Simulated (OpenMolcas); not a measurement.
**CHClGeNO (SMILES O=C=[N][GeH][Cl]): a chain of runs**

We compute a single-point energy (ROHF/ANO-RCC-MB), then a single-point energy (CASSCF(3,3)/ANO-RCC-VDZP), then the energy along one coordinate (CASPT2(3,3)/ANO-RCC-VDZP), then the energy along one coordinate (SC-NEVPT2(3,3)/ANO-RCC-VDZP), then the energy along one coordinate (MC-PDFT[tPBE](3,3)/ANO-RCC-VDZP) of CHClGeNO. 

The calculation is run with OpenMolcas 26.06.

**1. Starting point**

CHClGeNO: 6 atoms, total charge 0, spin state doublet. SMILES: `O=C=[N][GeH][Cl]`. The coordinates come from a PBE0-D4/def2-TZVP relaxation. This is one conformer, not always the lowest.

Bond lengths: O1–C2 1.162 Å, C2–N3 1.206 Å, N3–Ge4 1.830 Å, Ge4–Cl5 2.157 Å, Ge4–H6 1.549 Å. Angles: O1–C2–N3 176.3°, C2–N3–Ge4 138.6°, N3–Ge4–Cl5 107.6°, N3–Ge4–H6 105.4°, Cl5–Ge4–H6 108.2°.

**2. The energy at ROHF/ANO-RCC-MB (DKH2) (run 1)**

File input.xyz:

```xyz
6

O      0.024100    -1.617100    -2.245100
C     -0.242900    -1.020000    -1.284700
N     -0.575200    -0.454300    -0.273000
Ge    -0.153300     1.067300     0.651100
Cl     1.946900     0.976200     1.132800
H     -0.957700     0.983900     1.972700
```

File step1.input:

```
* CHClGeNO Hartree-Fock
>>> EXPORT MOLCAS_PRINT=2
&GATEWAY
Coord=input.xyz
Basis=ANO-RCC-MB
Group=NoSym
&SEWARD
&SCF
UHF
Spin=2
PrOrbitals=0
&RASSCF
FileOrb=$Project.UnaOrb
Spin=2
Nactel=1 0 0
Inactive=35
Ras2=1
OutOrbitals=Canonical
OrbListing=Nothing
```

Started as:

```
export MOLCAS_MEM=1860
pymolcas step1.input > step1.log
```

The program printed (excerpt; [...] marks lines left out):

```text
--- Start Module: gateway ---
[...]
--- Stop Module: gateway /rc=_RC_ALL_IS_WELL_ ---
[...]
      Basis functions           43
[...]
--- Start Module: scf ---
[...]
       Convergence after  17 Iterations
[...]
::    Total SCF energy                              -2725.5249124284
[...]
      Total spin, S                                     0.5064359280
[...]
--- Stop Module: scf /rc=_RC_ALL_IS_WELL_ ---
[...]
--- Start Module: rasscf ---
[...]
      Number of active orbitals                  1
[...]
      Spin quantum number                      0.5
[...]
      Active orbitals                            1
[...]
      Number of CSFs                             1
[...]
      Number of root(s) required                 1
[...]
      Convergence after  9 iterations
[...]
      printout of CI-coefficients larger than  0.05 for root  1
      energy=   -2725.523751
      conf/sym  1     Coeff  Weight
             1  u   1.00000 1.00000
      Natural orbitals and occupation numbers for root  1
      sym 1:   1.000000
      ************************************************************************************************************************
      *                                                    Final results                                                     *
[...]
::    RASSCF root number  1 Total energy:  -2725.52375127
[...]
      Total electronic charge=   71.000000
      Total            charge=   -0.000000
[...]
      Dipole Moment (debye):
      Origin of the operator (angstrom)=    0.2976    0.4579    0.2277
                   X= -2.3153E+00               Y=  2.9083E+00               Z=  1.6519E+00           Total=  4.0679E+00
      Quadrupole Moment (debye*angstrom):
[...]
--- Stop Module: rasscf /rc=_RC_ALL_IS_WELL_ ---
[...]
```

Wall time 7.5 s (1 thread of Arm Neoverse V1, shared host); peak memory 0.42 GiB.

**3. A single-point energy at CASSCF(3,3)/ANO-RCC-VDZP (DKH2, RICD fitting) (run 2)**

input.xyz is that of step 2.

File step2.input:

```
* CHClGeNO CASSCF

&GATEWAY
  Coord=input.xyz
  Basis=ANO-RCC-MB
  Group=NoSym

&SEWARD

&RASSCF
  FileOrb=$CurrDir/step1.RasOrb
  Alter=1
  1 31 35
  Spin=2
  Nactel=3 0 0
  Inactive=34
  Ras2=3
  OrbListing=Nothing
>>> COPY $Project.RunFile RUNFIL1
>>> COPY $Project.RasOrb INPORB

&GATEWAY
  Coord=input.xyz
  Basis=ANO-RCC-VDZP
  Group=NoSym
  RICD

&SEWARD
>>> COPY $Project.RunFile RUNFIL2

&EXPBAS

&RASSCF
  FileOrb=$Project.ExpOrb
  Spin=2
  Nactel=3 0 0
  Inactive=34
  Ras2=3
  OrbListing=Nothing
```

Started as:

```
export MOLCAS_MEM=1860
pymolcas step2.input > step2.log
```

The program printed (excerpt; [...] marks lines left out):

```text
--- Start Module: gateway ---
[...]
      Basis functions           43
[...]
      Number of active orbitals                  3
[...]
      Spin quantum number                      0.5
[...]
      Active orbitals                            3
[...]
      Number of CSFs                             8
[...]
      Number of root(s) required                 1
[...]
      Convergence after 13 iterations
[...]
      printout of CI-coefficients larger than  0.05 for root  1
      energy=   -2725.532322
      conf/sym  111     Coeff  Weight
             1  2u0   0.99462 0.98927
             8  0u2   0.08588 0.00738
      Natural orbitals and occupation numbers for root  1
      sym 1:   1.979690   1.001162   0.019148
      ************************************************************************************************************************
      *                                                    Final results                                                     *
[...]
::    RASSCF root number  1 Total energy:  -2725.53232229
[...]
      Basis functions           92
[...]
      Convergence after 28 iterations
[...]
::    RASSCF root number  1 Total energy:  -2725.91731845
[...]
      Total electronic charge=   71.000000
      Total            charge=   -0.000000
[...]
```

Run time: 21 s. Hardware: 1 thread of Arm Neoverse V1, shared host; peak memory 0.42 GiB.

[end of part 1 of 4]
